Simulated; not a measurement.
# YSi3Ir: a trial structure relaxed, part 2 of 3

Where does YSi3Ir go from the start given, hexagonal perovskite (2H) type (P6_3/mmc, No. 194)?

DFT PBE, scalar-relativistic, plane waves, PAW. The steps go on from the part before.

## (3) Rough relaxation on the coarse mesh

Edit input.yaml of step 2 so:

```diff
@@ -29 +29,6 @@
   eigenvalues: true
+relax:
+  adjacent_minimum: "off"
+  f_tol: 0.04
+  max_steps: 70
+  cell: { stress_tol: 0.4 }
```

Started as:

```bash
$ dft run input.yaml --threads 1 --pin off --max-ram 2560MiB --backend cpu --events-out ev --progress --plain --runs-dir out
```

What it wrote:

```text
Warning: RAYON_NUM_THREADS=1 ignored (pool sized by the plan → 1); use --threads N
Engine: dft, aarch64-unknown-linux-gnu
Pseudopotentials: kind: paw
Pseudopotential: Y, paw, valence charge 11, recommended cutoff 420 eV (normal), Y.paw
Pseudopotential: Si, paw, valence charge 4, recommended cutoff 420 eV (normal), Si.paw
Pseudopotential: Ir, paw, valence charge 17, recommended cutoff 420 eV (normal), Ir.paw
Functional definition: PBE
  parameter kappa = 0.804
  parameter beta = 0.06672455060314922
  exchange = pbe_x(kappa = kappa, mu = beta*pi^2/3)
  correlation = pbe_c(beta = beta)
Crystal: 10 atoms, lattice volume = 172.167 Å³
Basis set: ecut = 420 eV, 3383 PW (Γ), exchange–correlation on 90×90×72 points (8 copies of the dense FFT grid, shifted against one another)
Bands: 50, of which v1, the nominal top of the filled ones, is band 40 counted from 1 (39 counted from 0)
Symmetry: 24 space group operations
Space group: P63/mmc (ITA 194), of the structure as read, at distance tolerance 5.6e-5 Å
k-points: 9 of 36
Non-local potential: Y, projectors of the file, l = 0: 3, l = 1: 2, l = 2: 2, l = 3: 1
Non-local potential: Si, projectors of the file, l = 0: 2, l = 1: 2, l = 2: 2
Non-local potential: Ir, projectors of the file, l = 0: 3, l = 1: 2, l = 2: 2, l = 3: 1
PAW form: soft (Blöchl's): semilocal exchange-correlation on the pseudo side does not see the compensation charge
PAW one-centre angular grid: Y, 590 points (default); XC on 64 Gauss nodes
PAW one-centre angular grid: Si, 110 points (default); XC on 64 Gauss nodes
PAW one-centre angular grid: Ir, 590 points (default); XC on 64 Gauss nodes
Initial density: superposition of atomic densities (neutral atoms: chi_scale 0, normalization atom), corrected by the library's trained network
Initial wavefunctions: pseudopotential atomic-orbital guess
Functional: x = pbe(κ = 0.804, μ = 0.2195149727645171), c = pbe(β = 0.06672455060314922)
SCF iter   1: F=—  HF=-35338.494879 eV  |F-HF|=—  |Δ(HF+E_count)|=         —  Δρ=2.89e-2  dr2=4.59e0  ethr=1.77e-3  ⟨swp⟩=7.0  Hψ=1920  notcnv=0
preconditioner: auto → Kerker (q_TF=auto, 2.401 Å⁻¹)  [metal: Δε(μ)=0.035 eV  Ē_g=5.165 eV  σ=0.100 eV  W_gap=0.20  n_scr=46 (ndim 8)  ℏωp=19.6 eV  f_vac=0.000  D(μ)=14.51/eV (n_scr^D=162)]
SCF iter   2: F=—  HF=-35338.203133 eV  |F-HF|=—  |Δ(HF+E_count)|=   2.92e-1  Δρ=1.04e-2  dr2=5.84e-1  ethr=1.77e-3  ⟨swp⟩=1.1  Hψ=531  notcnv=0  defer=5
SCF iter   3: F=—  HF=-35338.153994 eV  |F-HF|=—  |Δ(HF+E_count)|=   4.91e-2  Δρ=2.74e-3  dr2=4.90e-2  ethr=7.31e-4  ⟨swp⟩=1.2  Hψ=433  notcnv=0  defer=17
SCF iter   4: F=—  HF=-35338.149625 eV  |F-HF|=—  |Δ(HF+E_count)|=   4.37e-3  Δρ=5.74e-4  dr2=6.43e-4  ethr=6.13e-5  ⟨swp⟩=1.9  Hψ=529  notcnv=0  defer=17
SCF iter   5: F=—  HF=-35338.149632 eV  |F-HF|=—  |Δ(HF+E_count)|=   7.21e-6  Δρ=1.39e-4  dr2=3.74e-5  ethr=8.04e-7  ⟨swp⟩=2.2  Hψ=639  notcnv=0  defer=17
SCF iter   6: F=—  HF=-35338.149851 eV  |F-HF|=—  |Δ(HF+E_count)|=   2.18e-4  Δρ=3.06e-5  dr2=2.39e-6  ethr=4.67e-8  ⟨swp⟩=2.3  Hψ=708  notcnv=0  defer=17
SCF iter   7: F=—  HF=-35338.149851 eV  |F-HF|=—  |Δ(HF+E_count)|=   3.04e-7  Δρ=9.22e-6  dr2=2.50e-7  ethr=2.99e-9  ⟨swp⟩=2.6  Hψ=664  notcnv=0  defer=17
SCF iter   8: F=-35338.149851 eV  HF=-35338.149851 eV  |F-HF|=7.41e-9  |Δ(HF+E_count)|=   2.52e-8  Δρ=2.57e-6  dr2=1.66e-8  ethr=1.25e-10  ⟨swp⟩=10.1  Hψ=1778  notcnv=0
SCF 1 converged in 8 iterations: F = -35338.149851 eV  dr2 = 1.66e-8
relax step   1: F+E_penalty+E_count = -35338.14985114 eV  Δ(F+E_penalty+E_count) = +0.000e0 eV  max|allowed force component| = 1.496e1 eV/Å  Δτ_max = 0.0000 Å  P = +58.936 GPa  Ω = 172.167 Å³  (8 SCF iters, dr2 threshold 1.00e-7 eV, accepted)
Crystal: 10 atoms, lattice volume = 183.013 Å³
Basis set: ecut = 420 eV, 3577 PW (Γ), exchange–correlation on 90×90×72 points (8 copies of the dense FFT grid, shifted against one another)
Initial density: handed on by an earlier stage of this run
Initial wavefunctions: those handed on with the density
SCF iter   1: F=—  HF=-35358.332533 eV  |F-HF|=—  |Δ(HF+E_count)|=         —  Δρ=4.69e-2  dr2=1.95e1  ethr=3.10e-3  ⟨swp⟩=8.2  Hψ=1830  notcnv=0
preconditioner: auto → Kerker (q_TF=auto, 2.377 Å⁻¹)  [metal: Δε(μ)=0.080 eV  Ē_g=8.074 eV  σ=0.100 eV  W_gap=0.41  n_scr=46 (ndim 8)  ℏωp=21.0 eV  f_vac=0.000  D(μ)=9.82/eV (n_scr^D=94)]
SCF iter   2: F=—  HF=-35356.349028 eV  |F-HF|=—  |Δ(HF+E_count)|=    1.98e0  Δρ=2.50e-2  dr2=5.59e0  ethr=3.10e-3  ⟨swp⟩=3.0  Hψ=756  notcnv=0  defer=20
SCF iter   3: F=—  HF=-35355.615842 eV  |F-HF|=—  |Δ(HF+E_count)|=   7.33e-1  Δρ=5.99e-3  dr2=6.56e-2  ethr=3.10e-3  ⟨swp⟩=3.0  Hψ=744  notcnv=0  defer=20
SCF iter   4: F=—  HF=-35355.612222 eV  |F-HF|=—  |Δ(HF+E_count)|=   3.62e-3  Δρ=2.01e-3  dr2=2.59e-2  ethr=8.20e-5  ⟨swp⟩=2.2  Hψ=769  notcnv=0  defer=16
SCF iter   5: F=—  HF=-35355.609327 eV  |F-HF|=—  |Δ(HF+E_count)|=   2.90e-3  Δρ=5.65e-4  dr2=2.26e-3  ethr=3.24e-5  ⟨swp⟩=1.3  Hψ=460  notcnv=0  defer=16
SCF iter   6: F=—  HF=-35355.609147 eV  |F-HF|=—  |Δ(HF+E_count)|=   1.79e-4  Δρ=9.16e-5  dr2=3.15e-5  ethr=2.83e-6  ⟨swp⟩=2.1  Hψ=596  notcnv=0  defer=16
SCF iter   7: F=—  HF=-35355.609478 eV  |F-HF|=—  |Δ(HF+E_count)|=   3.31e-4  Δρ=2.16e-5  dr2=1.22e-6  ethr=3.94e-8  ⟨swp⟩=2.3  Hψ=682  notcnv=0  defer=16
SCF iter   8: F=-35355.609478 eV  HF=-35355.609478 eV  |F-HF|=1.98e-8  |Δ(HF+E_count)|=   2.36e-7  Δρ=4.32e-6  dr2=5.36e-8  ethr=1.25e-9  ⟨swp⟩=12.0  Hψ=1892  notcnv=0
SCF 2 converged in 8 iterations: F = -35355.609478 eV  dr2 = 5.36e-8
relax step   2: F+E_penalty+E_count = -35355.60947806 eV  Δ(F+E_penalty+E_count) = -1.746e1 eV  max|allowed force component| = 1.032e1 eV/Å  Δτ_max = 0.1758 Å  P = +28.475 GPa  Ω = 183.013 Å³  energy of the carried Pulay correction = -2.151e-3 eV  (8 SCF iters, dr2 threshold 1.00e-6 eV, accepted)
Crystal: 10 atoms, lattice volume = 186.497 Å³
Basis set: ecut = 420 eV, 3637 PW (Γ), exchange–correlation on 90×90×72 points (8 copies of the dense FFT grid, shifted against one another)
SCF iter   1: F=—  HF=-35367.815608 eV  |F-HF|=—  |Δ(HF+E_count)|=         —  Δρ=2.97e-2  dr2=7.64e0  ethr=3.10e-3  ⟨swp⟩=8.1  Hψ=1884  notcnv=0
preconditioner: auto → Resta (q_TF=auto, 2.369 Å⁻¹)  ε∞=15.0  [insulator: Δε(μ)=0.202 eV  Ē_g=5.037 eV  σ=0.100 eV  W_gap=0.56  n_scr=46 (ndim 8)  ℏωp=18.8 eV  f_vac=0.000  D(μ)=6.85/eV (n_scr^D=58)  ε∞_Penn≈15.0]
SCF iter   2: F=—  HF=-35366.896435 eV  |F-HF|=—  |Δ(HF+E_count)|=   9.19e-1  Δρ=1.41e-2  dr2=1.53e0  ethr=3.10e-3  ⟨swp⟩=2.3  Hψ=638  notcnv=0  defer=21
preconditioner: auto → Kerker (q_TF=auto, 2.369 Å⁻¹)  [metal: Δε(μ)=0.050 eV  Ē_g=4.971 eV  σ=0.100 eV  W_gap=0.28  n_scr=46 (ndim 8)  ℏωp=18.8 eV  f_vac=0.000  D(μ)=7.66/eV (n_scr^D=70)]
SCF iter   3: F=—  HF=-35366.676695 eV  |F-HF|=—  |Δ(HF+E_count)|=   2.20e-1  Δρ=3.45e-3  dr2=2.48e-2  ethr=1.92e-3  ⟨swp⟩=2.4  Hψ=669  notcnv=0  defer=25
SCF iter   4: F=—  HF=-35366.675370 eV  |F-HF|=—  |Δ(HF+E_count)|=   1.33e-3  Δρ=1.38e-3  dr2=8.77e-3  ethr=3.10e-5  ⟨swp⟩=2.2  Hψ=677  notcnv=0  defer=23
SCF iter   5: F=—  HF=-35366.674554 eV  |F-HF|=—  |Δ(HF+E_count)|=   8.16e-4  Δρ=4.62e-4  dr2=1.07e-3  ethr=1.10e-5  ⟨swp⟩=1.1  Hψ=429  notcnv=0  defer=23
SCF iter   6: F=—  HF=-35366.674430 eV  |F-HF|=—  |Δ(HF+E_count)|=   1.23e-4  Δρ=1.20e-4  dr2=7.12e-5  ethr=1.33e-6  ⟨swp⟩=1.3  Hψ=436  notcnv=0  defer=23
SCF iter   7: F=—  HF=-35366.674784 eV  |F-HF|=—  |Δ(HF+E_count)|=   3.54e-4  Δρ=1.02e-5  dr2=3.23e-7  ethr=1.25e-9  ⟨swp⟩=10.8  Hψ=2223  notcnv=0
SCF iter   8: F=-35366.674784 eV  HF=-35366.674784 eV  |F-HF|=6.29e-9  |Δ(HF+E_count)|=   2.44e-9  Δρ=1.91e-6  dr2=1.36e-8  ethr=4.03e-10  ⟨swp⟩=2.0  Hψ=1367  notcnv=0
SCF 3 converged in 8 iterations: F = -35366.674784 eV  dr2 = 1.36e-8
relax step   3: F+E_penalty+E_count = -35366.67478443 eV  Δ(F+E_penalty+E_count) = -1.107e1 eV  max|allowed force component| = 7.341e0 eV/Å  Δτ_max = 0.1948 Å  P = +12.408 GPa  Ω = 186.497 Å³  energy of the carried Pulay correction = -2.815e-3 eV  (8 SCF iters, dr2 threshold 1.00e-6 eV, accepted)
[... from here on, the SCF cycles and remarks between the steps are left out ...]
relax step   4: F+E_penalty+E_count = -35373.59378959 eV  Δ(F+E_penalty+E_count) = -6.919e0 eV  max|allowed force component| = 3.887e0 eV/Å  Δτ_max = 0.1948 Å  P = +4.739 GPa  Ω = 186.236 Å³  energy of the carried Pulay correction = -2.765e-3 eV  (6 SCF iters, dr2 threshold 1.00e-6 eV, accepted)
relax step   5: F+E_penalty+E_count = -35374.53224048 eV  Δ(F+E_penalty+E_count) = -9.385e-1 eV  max|allowed force component| = 3.182e0 eV/Å  Δτ_max = 0.1961 Å  P = +9.951 GPa  Ω = 182.985 Å³  energy of the carried Pulay correction = -2.146e-3 eV  (7 SCF iters, dr2 threshold 1.00e-6 eV, accepted)
relax step   6: F+E_penalty+E_count = -35375.35512960 eV  Δ(F+E_penalty+E_count) = -8.229e-1 eV  max|allowed force component| = 7.253e-1 eV/Å  Δτ_max = 0.0436 Å  P = +2.022 GPa  Ω = 193.946 Å³  energy of the carried Pulay correction = -4.191e-3 eV  (7 SCF iters, dr2 threshold 1.00e-6 eV, accepted)
relax step   7: F+E_penalty+E_count = -35375.41495822 eV  Δ(F+E_penalty+E_count) = -5.983e-2 eV  max|allowed force component| = 1.919e-1 eV/Å  Δτ_max = 0.0098 Å  P = +0.397 GPa  Ω = 196.701 Å³  energy of the carried Pulay correction = -4.686e-3 eV  (6 SCF iters, dr2 threshold 1.00e-6 eV, accepted)
relax step   8: F+E_penalty+E_count = -35375.44784718 eV  Δ(F+E_penalty+E_count) = -3.289e-2 eV  max|allowed force component| = 6.968e-2 eV/Å  Δτ_max = 0.0000 Å  P = -0.069 GPa  Ω = 197.226 Å³  energy of the carried Pulay correction = -4.780e-3 eV  (6 SCF iters, dr2 threshold 1.00e-6 eV, accepted)
relax step   9: F+E_penalty+E_count = -35375.60128118 eV  Δ(F+E_penalty+E_count) = -1.534e-1 eV  max|allowed force component| = 4.496e-1 eV/Å  Δτ_max = 0.0137 Å  P = -0.475 GPa  Ω = 196.862 Å³  energy of the carried Pulay correction = -4.715e-3 eV  (6 SCF iters, dr2 threshold 1.00e-6 eV, accepted)
relax step  10: F+E_penalty+E_count = -35375.79889316 eV  Δ(F+E_penalty+E_count) = -1.976e-1 eV  max|allowed force component| = 4.339e-1 eV/Å  Δτ_max = 0.0220 Å  P = -0.481 GPa  Ω = 195.585 Å³  energy of the carried Pulay correction = -4.486e-3 eV  (6 SCF iters, dr2 threshold 1.00e-6 eV, accepted)
relax step  11: F+E_penalty+E_count = -35376.02519942 eV  Δ(F+E_penalty+E_count) = -2.263e-1 eV  max|allowed force component| = 2.074e-1 eV/Å  Δτ_max = 0.0308 Å  P = -0.173 GPa  Ω = 193.749 Å³  energy of the carried Pulay correction = -4.155e-3 eV  (6 SCF iters, dr2 threshold 1.00e-6 eV, accepted)
relax step  12: F+E_penalty+E_count = -35376.14193403 eV  Δ(F+E_penalty+E_count) = -1.167e-1 eV  max|allowed force component| = 3.200e-1 eV/Å  Δτ_max = 0.0123 Å  P = +2.165 GPa  Ω = 189.855 Å³  energy of the carried Pulay correction = -3.442e-3 eV  (6 SCF iters, dr2 threshold 1.00e-6 eV, accepted)
relax step  13: F+E_penalty+E_count = -35375.42208641 eV  Δ(F+E_penalty+E_count) = +7.198e-1 eV  max|allowed force component| = 1.578e0 eV/Å  Δτ_max = 0.0560 Å  P = -6.587 GPa  Ω = 207.457 Å³  energy of the carried Pulay correction = -6.551e-3 eV  (7 SCF iters, dr2 threshold 1.00e-6 eV, rejected (line search))
relax step  14: F+E_penalty+E_count = -35376.17194831 eV  Δ(F+E_penalty+E_count) = -3.001e-2 eV  max|allowed force component| = 7.350e-2 eV/Å  Δτ_max = 0.0052 Å  P = +0.224 GPa  Ω = 192.948 Å³  energy of the carried Pulay correction = -4.010e-3 eV  (8 SCF iters, accepted)
relax step  15: F+E_penalty+E_count = -35376.17259839 eV  Δ(F+E_penalty+E_count) = -6.501e-4 eV  max|allowed force component| = 9.633e-4 eV/Å  Δτ_max = 0.0018 Å  P = +0.002 GPa  Ω = 193.270 Å³  energy of the carried Pulay correction = -4.068e-3 eV  (6 SCF iters, dr2 threshold 3.38e-7 eV, accepted)
relax step  16: F+E_penalty+E_count = -35376.20436120 eV  Δ(F+E_penalty+E_count) = -3.176e-2 eV  max|allowed force component| = 2.260e-3 eV/Å  Δτ_max = 0.0000 Å  P = +0.286 GPa  Ω = 193.270 Å³  stress off target by 4.14e-1 GPa  SCF on the basis re-selected at this cell (its energy is not comparable with the rows above)  (6 SCF iters)
relax step  17: F+E_penalty+E_count = -35376.20561533 eV  Δ(F+E_penalty+E_count) = -1.254e-3 eV  max|allowed force component| = 4.599e-3 eV/Å  Δτ_max = 0.0018 Å  P = +0.005 GPa  Ω = 194.055 Å³  energy of the carried Pulay correction = -1.025e-4 eV  (6 SCF iters, dr2 threshold 4.29e-7 eV, accepted)
iter 1 solved again at ethr=1.43e-6 eV; its pass at ethr=3.10e-3 eV (dr2=1.14e-3 eV) is discarded
SCF iter   1: F=—  HF=-35376.205756 eV  |F-HF|=—  |Δ(HF+E_count)|=         —  Δρ=4.19e-5  dr2=8.43e-8  ethr=1.43e-6  ⟨swp⟩=3.0  Hψ=2830  notcnv=0
eigensolver tolerance schedule: the retry pair's looser diagonalisation over-reported the residual by 13568.06 of it (diagonalisation noise at an unbounded share of the residual, at the tolerance the schedule requests for it); recorded, not acted on — ethr = c·dr2/N_el stays at c = 1.0e-1
preconditioner: auto → Kerker (q_TF=auto, 2.354 Å⁻¹)  [metal: Δε(μ)=0.071 eV  Ē_g=5.455 eV  σ=0.100 eV  W_gap=0.37  n_scr=44 (ndim 8)  ℏωp=18.5 eV  f_vac=0.000  D(μ)=8.03/eV (n_scr^D=58)]
SCF iter   2: F=—  HF=-35376.205697 eV  |F-HF|=—  |Δ(HF+E_count)|=   5.86e-5  Δρ=2.11e-5  dr2=2.06e-8  ethr=1.05e-10  ⟨swp⟩=3.2  Hψ=1043  notcnv=0
iter 3 did not close the SCF: its close was put off for the readings that it lacked (scf_convergence_deferred on its scf_iter line)
SCF iter   3: F=-35376.205702 eV  HF=-35376.205702 eV  |F-HF|=6.36e-8  |Δ(HF+E_count)|=   4.94e-6  Δρ=2.46e-6  dr2=6.75e-10  ethr=2.58e-11  ⟨swp⟩=1.3  Hψ=506  notcnv=0
iter 4 did not close the SCF: its close was put off for the readings that it lacked (scf_convergence_deferred on its scf_iter line)
SCF iter   4: F=-35376.205702 eV  HF=-35376.205702 eV  |F-HF|=1.89e-10  |Δ(HF+E_count)|=   6.34e-8  Δρ=4.13e-7  dr2=1.45e-10  ethr=1.00e-12  ⟨swp⟩=1.1  Hψ=451  notcnv=0
iter 5 did not close the SCF: its close was put off for the readings that it lacked (scf_convergence_deferred on its scf_iter line)
SCF iter   5: F=-35376.205702 eV  HF=-35376.205702 eV  |F-HF|=0.00e0  |Δ(HF+E_count)|=  2.11e-10  Δρ=6.36e-8  dr2=5.74e-12  ethr=1.00e-12  ⟨swp⟩=1.6  Hψ=536  notcnv=0
SCF iter   6: F=-35376.205702 eV  HF=-35376.205702 eV  |F-HF|=7.28e-12  |Δ(HF+E_count)|=    0.00e0  Δρ=5.74e-8  dr2=1.56e-12  ethr=1.00e-12  ⟨swp⟩=1.8  Hψ=1031  notcnv=0
SCF 18 converged in 6 iterations: F = -35376.205702 eV  dr2 = 1.56e-12
relax step  18: F+E_penalty+E_count = -35376.20570226 eV  Δ(F+E_penalty+E_count) = -8.693e-5 eV  max|allowed force component| = 4.575e-3 eV/Å  Δτ_max = 0.0000 Å  P = +0.004 GPa  Ω = 194.055 Å³  stress off target by 1.03e-2 GPa  SCF on the basis re-selected at this cell (its energy is not comparable with the rows above)  (6 SCF iters)
basis re-selected at this cell: Δ(F+E_penalty+E_count) = -8.693e-5 eV, ΔP = -0.001 GPa vs the last step (what re-selecting the basis moved, of the pressure what is left beyond the Pulay correction that the steps carried, after the strain that the cell walked since its last selection, with what the two solves' SCF thresholds leave and, on support functions, any second-order correction that the steps lacked; it is no measure of the basis error at this ecutwfc). This SCF's stress stands 1.03e-2 GPa from its target on what of the cell is left free (relax.cell.stress_tol is 4.00e-1 GPa) and its largest allowed force component is 4.58e-3 eV/Å (relax.f_tol is 4.00e-2 eV/Å): within both
SCF converged after 6 iterations
Free energy (F): -35376.205702 eV
Harris-Foulkes:  -35376.205702 eV  (|F-HF|=7.28e-12)
Internal energy: -35376.165546 eV  (E = F + TS)
E sigma→0 (E₀):  -35376.185624 eV
Entropy (-TS):   -0.040157 eV (-4.016 meV/atom)
Fermi energy:    10.646478 eV
--- Per-component energies (eV) ---
  E_band       = -708.550549
  E_kinetic    = 2109.660855
  E_local      = -5779.116157  (includes V_loc(G=0)·N_el)
  E_nonlocal   = 404.478408
  E_hartree    = 2211.106297
  E_xc         = -1214.794148
  E_vxc        = -1280.138967  (∫ρ·V_xc dr)
  E_paw        = -27173.927605  (= ΣΔE_a)
  E_vpaw       = -585.647466  (= ΣTr[D̂ρ^β])
  E_aug_tail   = 0.000186  (compensation charges beyond the density's cutoff)
  E_ewald      = -5933.573382
  E_smearing   = -0.040157  (= −TS)
  E_closure    = 0.000000  (closes the sum)
  Σ components = -35376.205702   (vs F -35376.205702, Δ=0.00e0)
--- Forces (eV/Å), atoms counted from 1 ---
  atom   1  Y      0.00000000     0.00000000     0.00000000
  atom   2  Y     -0.00000000    -0.00000000     0.00000000
  atom   3  Si    -0.00000000    -0.00457531     0.00000000
  atom   4  Si     0.00396233    -0.00228766     0.00000000
  atom   5  Si    -0.00000000     0.00457531     0.00000000
  atom   6  Si    -0.00396233     0.00228766     0.00000000
  atom   7  Si     0.00396233     0.00228766     0.00000000
  atom   8  Si    -0.00396233    -0.00228766     0.00000000
  atom   9  Ir    -0.00000000    -0.00000000     0.00000000
  atom  10  Ir    -0.00000000     0.00000000     0.00000000
  max |Σ_I F_I| component: 4.34e-18 eV/Å
--- Stress (GPa, compression-positive) ---
        0.010292       0.000000       0.000000
        0.000000       0.010292       0.000000
        0.000000       0.000000      -0.007843
  P = ⅓ Tr σ = 0.0042 GPa (0.042 kbar)
--- Band table (eV; the first three rows and the last of 9) ---
  k-point 0: bands = ["-80.8613", "-80.8613", "-38.0934", "-38.0932", "-37.5669", "-37.5669", "-37.5665", "-37.5665", "-32.3279", "-30.7548", "-15.3665", "-12.1572", "-12.1572", "-10.9140", "-10.9140", "-8.5353", "-0.9680", "0.0932", "3.9126", "3.9126", "4.5348", "4.5348", "5.2941", "7.2399", "7.4437", "7.4437", "7.5691", "7.5691", "7.8413", "7.8413", "8.8922", "8.9115", "8.9115", "9.2896", "9.2896", "9.3031", "9.3043", "9.6912", "9.9909", "10.2447", "10.2447", "11.3833", "11.3833", "12.0612", "12.4687", "12.7276", "13.0316", "13.0316", "13.2411", "13.2411"]
  k-point 1: bands = ["-80.8613", "-80.8613", "-38.0937", "-38.0935", "-37.5668", "-37.5668", "-37.5665", "-37.5665", "-32.1308", "-31.0264", "-14.5225", "-11.9945", "-11.9945", "-11.1186", "-11.1186", "-9.8059", "-0.5928", "0.2961", "3.9621", "3.9621", "4.4079", "4.4079", "5.4986", "5.6464", "7.1731", "7.3546", "7.3546", "7.8128", "7.8128", "8.1962", "8.1962", "8.8826", "8.9906", "8.9906", "9.6699", "9.7926", "9.8033", "9.8033", "10.2281", "10.2281", "11.4343", "11.4343", "11.7413", "11.7413", "11.8844", "12.2711", "12.2711", "12.5241", "13.0927", "14.5485"]
  k-point 2: bands = ["-80.8613", "-80.8613", "-38.0939", "-38.0939", "-37.5666", "-37.5666", "-37.5666", "-37.5666", "-31.6149", "-31.6149", "-12.3518", "-12.3518", "-11.5771", "-11.5771", "-11.5771", "-11.5771", "0.1817", "0.1817", "4.1398", "4.1398", "4.1398", "4.1398", "4.9808", "4.9808", "7.2040", "7.2040", "7.6731", "7.6731", "7.6731", "7.6731", "9.2470", "9.2470", "9.2470", "9.2470", "9.3657", "9.3657", "9.3657", "9.3657", "9.7408", "9.7408", "11.9520", "11.9520", "11.9520", "11.9520", "13.2801", "13.2801", "13.2801", "13.2801", "14.1633", "14.1633"]
  k-point 8: bands = ["-80.8613", "-80.8613", "-38.0939", "-38.0939", "-37.5666", "-37.5666", "-37.5666", "-37.5666", "-31.6149", "-31.6149", "-12.3517", "-12.3517", "-11.5776", "-11.5776", "-11.5775", "-11.5775", "0.2899", "0.2899", "3.7847", "3.7847", "3.7956", "3.7956", "5.4940", "5.4940", "7.5598", "7.5598", "7.6266", "7.6266", "8.0320", "8.0320", "8.3785", "8.3785", "8.7062", "8.7062", "9.3444", "9.3444", "10.3654", "10.3654", "10.5286", "10.5286", "11.4276", "11.4276", "11.6877", "11.6877", "12.3933", "12.3933", "12.5867", "12.5867", "14.2687", "14.2687"]
--- Relaxed structure (16 steps of the walk, 15 accepted, 2 SCFs on fresh bases) ---
  F+E_penalty+E_count = -35376.20570226 eV   max|allowed force component| = 4.575e-3 eV/Å   (the final SCF, on the basis selected at the relaxed cell)
  cell:  # Å, volume = 194.0550 Å³
    - [6.903738386319224, -1.1958637861895634e-33, 0.0]
    - [-3.451869193159612, 5.978812823634235, 0.0]
    - [0.0, 0.0, 4.701381600746764]
  atoms:
    - { symbol: Y, position: [-3.77729651942396e-18, -4.339176793005595e-18, 0.49999999999999994] }
    - { symbol: Y, position: [-3.7772965194239596e-18, -4.339176793005595e-18, -1.1453181915289798e-35] }
    - { symbol: Si, position: [0.21936886432242414, 0.4387377286448484, 0.24999999999999997] }
    - { symbol: Si, position: [0.7806311356775759, 0.2193688643224241, 0.75] }
    - { symbol: Si, position: [0.7806311356775757, 0.5612622713551514, 0.75] }
    - { symbol: Si, position: [0.21936886432242417, 0.7806311356775757, 0.24999999999999997] }
    - { symbol: Si, position: [0.5612622713551514, 0.7806311356775757, 0.24999999999999997] }
    - { symbol: Si, position: [0.4387377286448485, 0.2193688643224241, 0.75] }
    - { symbol: Ir, position: [0.33333333333333326, 0.6666666666666666, 0.75] }
    - { symbol: Ir, position: [0.6666666666666667, 0.33333333333333326, 0.24999999999999997] }
```

It took 1.8 min on 1 thread of Arm Neoverse V1, shared host; peak memory 0.44 GiB.

Relaxation path:

| step | E - E(step 1) (eV/cell) | largest force component (eV/Å) | pressure (GPa) | volume (Å³) |
| --- | --- | --- | --- | --- |
| 1 | 0.0000 | 14.9555 | 58.94 | 172.17 |
| 2 | -17.4596 | 10.3174 | 28.48 | 183.01 |
| 3 | -28.5249 | 7.3413 | 12.41 | 186.50 |
| 4 | -35.4439 | 3.8874 | 4.74 | 186.24 |
| 5 | -36.3824 | 3.1821 | 9.95 | 182.99 |
| 6 | -37.2053 | 0.7254 | 2.02 | 193.95 |
| 7 | -37.2651 | 0.1919 | 0.40 | 196.70 |
| 8 | -37.2980 | 0.0697 | -0.07 | 197.23 |
| 9 | -37.4514 | 0.4496 | -0.47 | 196.86 |
| 10 | -37.6490 | 0.4339 | -0.48 | 195.59 |
| 11 | -37.8753 | 0.2074 | -0.17 | 193.75 |
| 12 | -37.9921 | 0.3200 | 2.17 | 189.85 |
| 13 | -37.2722 | 1.5776 | -6.59 | 207.46 |
| 14 | -38.0221 | 0.0735 | 0.22 | 192.95 |
| 15 | -38.0227 | 0.0010 | 0.00 | 193.27 |
| 16 | -38.0545 | 0.0023 | 0.29 | 193.27 |
| 17 | -38.0558 | 0.0046 | 0.00 | 194.05 |
| 18 | -38.0559 | 0.0046 | 0.00 | 194.05 |

Step 1 is the start. Steps 16, 18 each repeat the geometry before them on a plane-wave basis chosen anew, so the energy can jump there without any move. Step 13 was tried and not accepted.

|  | before | after | change |
| --- | --- | --- | --- |
| a (Å) | 6.151 | 6.904 | +12.2 % |
| b (Å) | 6.151 | 6.904 | +12.2 % |
| c (Å) | 5.255 | 4.701 | -10.5 % |
| volume (Å³/atom) | 17.22 | 19.41 | +12.7 % |
| shortest distance (Å) | 2.036 | 2.351 | +15.5 % |
| space group (0.01 Å) | P6_3/mmc | P6_3/mmc | same |

Forces and stress were held to the start's 24 operations: a distortion of lower symmetry was not tested.

(Continued in part 3 of 3.)
